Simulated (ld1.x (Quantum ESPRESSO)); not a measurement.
**A TM potential for phosphorus, from input to tests**

Task: generate the file, and judge it by its errors in other configurations, its logarithmic derivatives, its ghosts and its cutoff.

Program: ld1.x (Quantum ESPRESSO) 7.5. Reference atom: PBE, scalar-relativistic, spherical and spin-unpolarised. All values are calculated.

### 1 The design

The settings as typed:

| Property | Result |
| --- | --- |
| element | phosphorus (P, Z = 15) |
| type | norm-conserving Troullier–Martins (Kleinman–Bylander form) |
| frozen core | [Ne] |
| valence charge | 5 |
| reference configuration | 3s2 3p3 |
| partial waves | 3s (bound): rc 1.45 bohr; 3p (bound): rc 1.35 bohr; 3d channel at 0.05 Ry: rc 1.10 bohr |
| local potential | the d channel |
| core correction | Bessel-smoothed model core, default radius (core density twice the valence density) |

The nodes and maxima of the atom's own shells, from an earlier all-electron run, set the scale for the radii.

All-electron outer shells of the reference configuration (PBE, scalar-relativistic, ld1.x):

```
shell  level (eV)  outermost node (bohr)  outermost maximum (bohr)
   2s     -173.99                   0.14                      0.42
   2p     -124.49                      –                      0.36
   3s      -13.97                   0.65                      1.58
   3p       -5.51                   0.64                      1.83
```

### 2 Generation

The input, P.in:

```
 &input
   title='P', zed=15., rel=1, dft='PBE', iswitch=3,
   config='[Ne] 3s2 3p3 3d-2',
   nld=3, rlderiv=1.60, eminld=-3.0, emaxld=5.0, deld=0.02
 /
 &inputp
   pseudotype=2, tm=.true., lloc=2,
   nlcc=.true., new_core_ps=.true.,
   file_pseudopw='P.UPF', file_wfcaegen='ae.wfc', file_wfcncgen='nc.wfc', file_beta='beta', file_chi='chi'
 /
3
3S  1  0   2.00   0.00  1.45  1.45  0.0
3P  2  1   3.00   0.00  1.35  1.35  0.0
3D  3  2  -2.00   0.05  1.10  1.10  0.0
 &test
   configts(1)='3s2 3p3'
 /
```

On the command line:

```console
$ ld1.x < P.in > P.out
```

Output in P.out (without the banner and most projector matrices):

```text
     Program LD1 v.7.5
     --------------------------- All-electron run ----------------------------

     P
     scalar relativistic calculation

     atomic number is 15.00
     dft =PBE   lsd =0 sic =0 latt =0  beta=0.20 tr2=1.0E-14
     Exchange-correlation= PBE
                           (   1   4   3   4   0   0   0)
     mesh =1147 r(mesh) = 101.18493 a.u. xmin = -7.00 dx = 0.01250
     1 Ry =  13.60569312 eV, c = 137.03599908

     n l     nl                  e(Ry)          e(Ha)          e(eV)
     1 0     1S 1( 2.00)      -153.1838       -76.5919     -2084.1715
     2 0     2S 1( 2.00)       -12.7881        -6.3941      -173.9915
     2 1     2P 1( 6.00)        -9.1501        -4.5751      -124.4937
     3 0     3S 1( 2.00)        -1.0267        -0.5134       -13.9693
     3 1     3P 1( 3.00)        -0.4047        -0.2024        -5.5068

     final scf error:  5.1E-15 reached in  24 iterations

     Etot =    -683.805637 Ry,    -341.902819 Ha,   -9303.649656 eV

     Ekin =     685.944791 Ry,     342.972395 Ha,    9332.754320 eV
     Encl =   -1630.856241 Ry,    -815.428120 Ha,  -22188.929539 eV
     Eh   =     307.091979 Ry,     153.545990 Ha,    4178.199232 eV
     Exc  =     -45.986166 Ry,     -22.993083 Ha,    -625.673668 eV

     normalization and overlap integrals

     s(1S/1S) =  1.000000  <r> =   0.1036  <r2> =    0.0144  r(max) =   0.0675
     s(2S/2S) =  1.000000  <r> =   0.5197  <r2> =    0.3221  r(max) =   0.4187
     s(2P/2P) =  1.000000  <r> =   0.4853  <r2> =    0.2957  r(max) =   0.3559
     s(3S/3S) =  1.000000  <r> =   1.8959  <r2> =    4.1855  r(max) =   1.5753
     s(3P/3P) =  1.000000  <r> =   2.3728  <r2> =    6.7870  r(max) =   1.8302

     ------------------------ End of All-electron run ------------------------

     --------------------- Generating NC pseudopotential ---------------------

      Generating local pot.: lloc=2, matching radius rcloc =   1.1000

      Computing core charge for nlcc:

       r > 0.99 : true rho core
      Core charge pseudized with two Bessel functions
      Integrated core pseudo-charge :   4.50

      Wfc   3S  rcut= 1.443  Using Troullier-Martins method

      Wfc   3P  rcut= 1.339  Using Troullier-Martins method

     ------------------- End of pseudopotential generation -------------------

     [... the all-electron block is printed once more ...]


     Computing logarithmic derivative in   1.60515
     Computing logarithmic derivative in   1.60515
     Computing the partial wave expansion
     R is outside the sphere for l=    0 j= 0.00
     R is outside the sphere for l=    1 j= 0.00
       no projector for channel:   2

     ---------------------- Testing the pseudopotential ----------------------

     P
     scalar relativistic calculation

     atomic number is 15.00   valence charge is  5.00
     dft =PBE   lsd =0 sic =0 latt =0  beta=0.20 tr2=1.0E-14
     mesh =1147 r(mesh) = 101.18493 xmin = -7.00 dx = 0.01250

     n l     nl             e AE (Ry)        e PS (Ry)    De AE-PS (Ry)
     1 0     3S   1( 2.00)       -1.02672       -1.02673        0.00001
     2 1     3P   1( 3.00)       -0.40475       -0.40474       -0.00001

     eps = 1.5E-15  iter =  4

     Etot =    -683.805637 Ry,    -341.902819 Ha,   -9303.649656 eV
     Etotps =   -21.631329 Ry,     -10.815665 Ha,    -294.309224 eV

     Ekin =       4.572190 Ry,       2.286095 Ha,      62.207809 eV
     Encl =     -27.845677 Ry,     -13.922838 Ha,    -378.859733 eV
     Ehrt =      10.402543 Ry,       5.201271 Ha,     141.533802 eV
     Ecxc =     -12.030620 Ry,      -6.015310 Ha,    -163.684929 eV
     (Ecc =      -8.730571 Ry,      -4.365286 Ha,    -118.785475 eV)
     Epseu=       3.270236 Ry,       1.635118 Ha,      44.493826 eV

     ---------------------- End of pseudopotential test ----------------------
```

It took 0.94 s on 1 thread of Neoverse-V1, shared host. (Generation and the later configuration tests together.)

Partial waves on a coarse radial grid (AE all-electron, PS pseudo):

| r (bohr) | 3p AE | 3p PS | 3s AE | 3s PS |
| --- | --- | --- | --- | --- |
| 0.072 | -0.0827 | 0.0045 | 0.1819 | 0.0212 |
| 0.145 | -0.2008 | 0.0181 | -0.0222 | 0.0434 |
| 0.217 | -0.2747 | 0.0392 | -0.2279 | 0.0665 |
| 0.290 | -0.2967 | 0.0668 | -0.3473 | 0.0919 |
| 0.362 | -0.2754 | 0.0981 | -0.3740 | 0.1195 |
| 0.435 | -0.2232 | 0.1319 | -0.3308 | 0.1509 |
| 0.507 | -0.1527 | 0.1656 | -0.2429 | 0.1859 |
| 0.580 | -0.0709 | 0.1990 | -0.1280 | 0.2261 |
| 0.652 | 0.0136 | 0.2309 | -0.0040 | 0.2707 |
| 0.725 | 0.0988 | 0.2629 | 0.1222 | 0.3210 |
| 0.798 | 0.1806 | 0.2957 | 0.2422 | 0.3762 |
| 0.870 | 0.2560 | 0.3300 | 0.3504 | 0.4341 |
| 0.942 | 0.3252 | 0.3673 | 0.4465 | 0.4940 |
| 1.015 | 0.3885 | 0.4085 | 0.5306 | 0.5544 |
| 1.088 | 0.4448 | 0.4521 | 0.6016 | 0.6118 |
| 1.160 | 0.4938 | 0.4956 | 0.6593 | 0.6628 |
| 1.232 | 0.5363 | 0.5365 | 0.7054 | 0.7063 |
| 1.305 | 0.5730 | 0.5730 | 0.7412 | 0.7413 |
| 1.378 | 0.6035 | 0.6035 | 0.7667 | 0.7667 |
| 1.450 | 0.6279 | 0.6279 | 0.7829 | 0.7829 |
| 1.522 | 0.6471 | 0.6471 | 0.7913 | 0.7913 |
| 1.595 | 0.6616 | 0.6616 | 0.7929 | 0.7929 |
| 1.668 | 0.6717 | 0.6717 | 0.7883 | 0.7883 |
| 1.740 | 0.6777 | 0.6777 | 0.7789 | 0.7789 |
| 1.812 | 0.6803 | 0.6803 | 0.7652 | 0.7652 |
| 1.885 | 0.6797 | 0.6797 | 0.7480 | 0.7480 |

### 3 Transferability test

The input, P.test.in:

```
 &input
   title='P', zed=15., rel=1, dft='PBE', iswitch=2,
   config='[Ne] 3s2 3p3 3d-2'
 /
 &test
   file_pseudo='P.UPF', nconf=8,
   configts(1)='3s2 3p3',
   configts(2)='3s2 3p2',
   configts(3)='3s2 3p1',
   configts(4)='3s2 3p0',
   configts(5)='3s1 3p3',
   configts(6)='3s1 3p0',
   configts(7)='3s2 3p2.5',
   configts(8)='3s1 3p4'
 /
```

On the command line:

```console
$ ld1.x < P.test.in > P.test.out
```

P.test.out, the pseudopotential blocks, each with the warnings that came before it:

```text
     ---------------------- Testing the pseudopotential ----------------------

     P
     scalar relativistic calculation

     atomic number is 15.00   valence charge is  5.00
     dft =PBE   lsd =0 sic =0 latt =0  beta=0.20 tr2=1.0E-14
     mesh =1147 r(mesh) = 101.18493 xmin = -7.00 dx = 0.01250

     n l     nl             e AE (Ry)        e PS (Ry)    De AE-PS (Ry)
     1 0     3S   1( 2.00)       -1.02672       -1.02673        0.00001
     2 1     3P   1( 3.00)       -0.40475       -0.40474       -0.00001

     eps = 7.5E-16  iter =  4

     Etot =    -683.805637 Ry,    -341.902819 Ha,   -9303.649656 eV
     Etotps =   -21.631329 Ry,     -10.815665 Ha,    -294.309225 eV

     Ekin =       4.572190 Ry,       2.286095 Ha,      62.207808 eV
     Encl =     -27.845677 Ry,     -13.922838 Ha,    -378.859732 eV
     Ehrt =      10.402543 Ry,       5.201271 Ha,     141.533802 eV
     Ecxc =     -12.030620 Ry,      -6.015310 Ha,    -163.684929 eV
     (Ecc =      -8.730571 Ry,      -4.365286 Ha,    -118.785475 eV)
     Epseu=       3.270236 Ry,       1.635118 Ha,      44.493825 eV

     ---------------------- End of pseudopotential test ----------------------

     ---------------------- Testing the pseudopotential ----------------------

     P
     [...]
     n l     nl             e AE (Ry)        e PS (Ry)    De AE-PS (Ry)
     1 0     3S   1( 2.00)       -1.71157       -1.71125       -0.00032
     2 1     3P   1( 2.00)       -1.04479       -1.04464       -0.00016

     eps = 2.9E-15  iter =  7

     Etot =    -683.090526 Ry,    -341.545263 Ha,   -9293.920070 eV
     Etotps =   -20.916278 Ry,     -10.458139 Ha,    -284.580465 eV
     dEtot_ae =       0.715111 Ry
     dEtot_ps =       0.715051 Ry,   Delta E=       0.000061 Ry

     [...]
     ---------------------- End of pseudopotential test ----------------------

     ---------------------- Testing the pseudopotential ----------------------

     P
     [...]
     n l     nl             e AE (Ry)        e PS (Ry)    De AE-PS (Ry)
     1 0     3S   1( 2.00)       -2.49572       -2.49527       -0.00046
     2 1     3P   1( 1.00)       -1.78418       -1.78497        0.00078

     eps = 1.2E-15  iter =  7

     Etot =    -681.683247 Ry,    -340.841624 Ha,   -9274.773072 eV
     Etotps =   -19.508793 Ry,      -9.754396 Ha,    -265.430647 eV
     dEtot_ae =       2.122390 Ry
     dEtot_ps =       2.122536 Ry,   Delta E=      -0.000147 Ry

     [...]
     ---------------------- End of pseudopotential test ----------------------

     ---------------------- Testing the pseudopotential ----------------------

     P
     [...]
     n l     nl             e AE (Ry)        e PS (Ry)    De AE-PS (Ry)
     1 0     3S   1( 2.00)       -3.35247       -3.35390        0.00143
     2 1     3P   1( 0.00)       -2.59815       -2.60461        0.00647  !

     eps = 4.1E-15  iter =  7

     Etot =    -679.497469 Ry,    -339.748735 Ha,   -9245.034047 eV
     Etotps =   -17.319956 Ry,      -8.659978 Ha,    -235.650012 eV
     dEtot_ae =       4.308168 Ry
     dEtot_ps =       4.311373 Ry,   Delta E=      -0.003205 Ry

     [...]
     ---------------------- End of pseudopotential test ----------------------

     ---------------------- Testing the pseudopotential ----------------------

     P
     [...]
     n l     nl             e AE (Ry)        e PS (Ry)    De AE-PS (Ry)
     1 0     3S   1( 1.00)       -1.76236       -1.76066       -0.00170
     2 1     3P   1( 3.00)       -1.08858       -1.08770       -0.00088

     eps = 6.6E-15  iter = 10

     Etot =    -682.420191 Ry,    -341.210095 Ha,   -9284.799698 eV
     Etotps =   -20.246399 Ry,     -10.123200 Ha,    -275.466292 eV
     dEtot_ae =       1.385446 Ry
     dEtot_ps =       1.384930 Ry,   Delta E=       0.000516 Ry

     [...]
     ---------------------- End of pseudopotential test ----------------------

     BEWARE! Errors in PS-KS equations
     Warning: n=1, l=0 expected 0 nodes, found 1
     Warning: n=2, l=1 expected 0 nodes, found 1
     ---------------------- Testing the pseudopotential ----------------------

     P
     [...]
     n l     nl             e AE (Ry)        e PS (Ry)    De AE-PS (Ry)
     1 0     3S   1( 1.00)       -4.29705       -4.29705        0.00000
     2 1     3P   1( 0.00)       -3.50109       -4.41245        0.91137  !

     eps = 5.9E-29  iter =  3

     Etot =    -675.675139 Ry,    -337.837569 Ha,   -9193.028591 eV
     Etotps =   -13.027626 Ry,      -6.513813 Ha,    -177.249885 eV
     dEtot_ae =       8.130498 Ry
     dEtot_ps =       8.603703 Ry,   Delta E=      -0.473205 Ry

     [...]
     ---------------------- End of pseudopotential test ----------------------

     ---------------------- Testing the pseudopotential ----------------------

     P
     [...]
     n l     nl             e AE (Ry)        e PS (Ry)    De AE-PS (Ry)
     1 0     3S   1( 2.00)       -1.35452       -1.35438       -0.00014
     2 1     3P   1( 2.50)       -0.71036       -0.71025       -0.00011

     eps = 6.3E-15  iter =  7

     Etot =    -683.528192 Ry,    -341.764096 Ha,   -9299.874819 eV
     Etotps =   -21.353897 Ry,     -10.676948 Ha,    -290.534568 eV
     dEtot_ae =       0.277445 Ry
     dEtot_ps =       0.277432 Ry,   Delta E=       0.000013 Ry

     [...]
     ---------------------- End of pseudopotential test ----------------------

     ---------------------- Testing the pseudopotential ----------------------

     P
     [...]
     n l     nl             e AE (Ry)        e PS (Ry)    De AE-PS (Ry)
     1 0     3S   1( 1.00)       -1.07856       -1.07814       -0.00042
     2 1     3P   1( 4.00)       -0.44625       -0.44604       -0.00021

     eps = 4.5E-15  iter =  6

     Etot =    -683.178392 Ry,    -341.589196 Ha,   -9295.115554 eV
     Etotps =   -21.004134 Ry,     -10.502067 Ha,    -285.775804 eV
     dEtot_ae =       0.627245 Ry
     dEtot_ps =       0.627195 Ry,   Delta E=       0.000050 Ry

     [...]
     ---------------------- End of pseudopotential test ----------------------
```

1 test gave no usable energy difference (3s1 3p0).

The tests as a table, with energies relative to 3s2 3p3.

```tsv
valence configuration	charge	ΔE all-electron (eV)	error AE − PS (meV)
3s2 3p2	+1	9.730	+0.8
3s2 3p1	+2	28.877	-2.0
3s2 3p0	+3	58.616	-44
3s1 3p3	+1	18.850	+7.0
3s2 3p2.5	+0.5	3.775	+0.2
3s1 3p4	0	8.534	+0.7
```

### 4 Does it scatter like the atom?

Taken from the files of the generation run. The phase is arctan(r·u′/u) with u = r·R, unwrapped, with energies in Ry. A pole is an energy at which the radial function vanishes at the test radius. The pseudo phase is shifted by a multiple of π to meet the all-electron one at the reference energy. Levels narrower than the energy grid can be missing from the poles. The last column is the largest difference on the grid between −1 and +1 Ry.

| channel | radius (bohr) | reference (Ry) | poles AE | poles PS | window around the reference with phases within 0.05 rad (Ry) | largest difference near zero (rad) |
| --- | --- | --- | --- | --- | --- | --- |
| s | 1.60 | -1.03 | 4.43 | -2.47, 4.67 | above -2.1 | 0.013 |
| p | 1.60 | -0.40 | none | 3.60 | below 1.4 | 0.034 |
| d | 1.60 | 0.05 | none | none | the whole range | 0.000 |

Phases (rad) along the scan:

| E (Ry) | p AE | p PS | d AE | d PS |
| --- | --- | --- | --- | --- |
| -3.00 | 1.129 | 1.120 | 1.229 | 1.229 |
| -2.52 | 1.076 | 1.067 | 1.203 | 1.203 |
| -2.04 | 1.004 | 0.997 | 1.172 | 1.172 |
| -1.56 | 0.903 | 0.897 | 1.131 | 1.131 |
| -1.08 | 0.752 | 0.749 | 1.079 | 1.079 |
| -0.60 | 0.516 | 0.516 | 1.006 | 1.006 |
| -0.12 | 0.155 | 0.154 | 0.900 | 0.900 |
| 0.36 | -0.301 | -0.316 | 0.736 | 0.737 |
| 0.84 | -0.705 | -0.739 | 0.467 | 0.467 |
| 1.32 | -0.979 | -1.027 | 0.037 | 0.038 |
| 1.80 | -1.155 | -1.213 | -0.478 | -0.477 |
| 2.28 | -1.271 | -1.340 | -0.876 | -0.875 |
| 2.76 | -1.353 | -1.435 | -1.122 | -1.121 |
| 3.24 | -1.413 | -1.515 | -1.274 | -1.273 |
| 3.72 | -1.460 | -1.589 | -1.375 | -1.374 |
| 4.20 | -1.499 | -1.670 | -1.448 | -1.446 |
| 4.68 | -1.531 | -1.777 | -1.503 | -1.501 |

### 5 Cutoff and ghost test in a Bessel basis

This step uses the generator's waves and projectors in a separate script. Basis: spherical Bessel functions vanishing at 20 bohr, q² up to the cutoff; potential fixed at the reference.

All-electron valence levels (Ry): 3s -1.0267, 3p -0.4047. The lowest levels of each channel (Ry) by cutoff; the last column sums, over occupied levels, occupation times the distance from the level at 400 Ry. A positive value at high cutoff is not a bound level.

```
cutoff (Ry)     s #1     s #2     p #1    d #1    f #1  Σ f·Δε (mRy)
          8  -0.9785  -0.0271  -0.3959  0.0641  0.1143         123.0
         15  -1.0157  -0.0282  -0.3979  0.0639  0.1143          42.6
         21  -1.0260  -0.0283  -0.3982  0.0638  0.1143          20.9
         35  -1.0582  -0.9575  -0.3995  0.0637  0.1143          78.8
         45  -1.8729  -1.0260  -0.4020  0.0637  0.1143           9.6
         60  -2.3704  -1.0266  -0.4041  0.0637  0.1143           2.1
         80  -2.4784  -1.0267  -0.4044  0.0636  0.1143           1.1
         90  -2.4898  -1.0267  -0.4045  0.0636  0.1143           0.8
        110  -2.4927  -1.0267  -0.4047  0.0636  0.1143           0.2
        400  -2.4945  -1.0267  -0.4047  0.0636  0.1143           0.0
```

The sum stays within 10 mRy from 45 Ry and within 1 mRy from 90 Ry. The sum leaves out empty levels, which can need more. Ghost test: ghost state, bound below the all-electron valence or empty levels of the same l: s at -33.9 eV.

### 6 Results

```
                                                quantity                                   value
               cutoffs for 10 and 1 mRy, occupied levels                         45 Ry and 90 Ry
                                            bound ghosts                          s at -33.94 eV
                            largest test error (AE − PS)  -44 meV, for 3s2 3p0 (1 test unsolved)
largest phase difference near zero energy, channels read                               0.034 rad
```

**Reading.** A bound ghost (s) makes it unfit for use: electrons can fall into a state that the atom doesn't have. The worst unpolarised test, 3s2 3p0, is off by 44 meV on 58.6 eV; by total energies transferability rates as fair where solved. That test lies far up in energy; among those under 40 eV, nearer to bonding, the largest error is 7.0 meV. Of the tests 1 gave no usable energy difference, which is a warning in itself. It counts as of middling hardness, with 45 Ry needed at the looser tolerance. The slowest occupied level is 3p: taken alone it needs 60 Ry to come within 1 mRy, against 45 Ry for 3s. Near zero energy the largest phase difference among the channels read is 0.03 rad, in the p channel. The pseudo curves have a pole with no partner nearby in the atom's: s at -2.47 Ry.
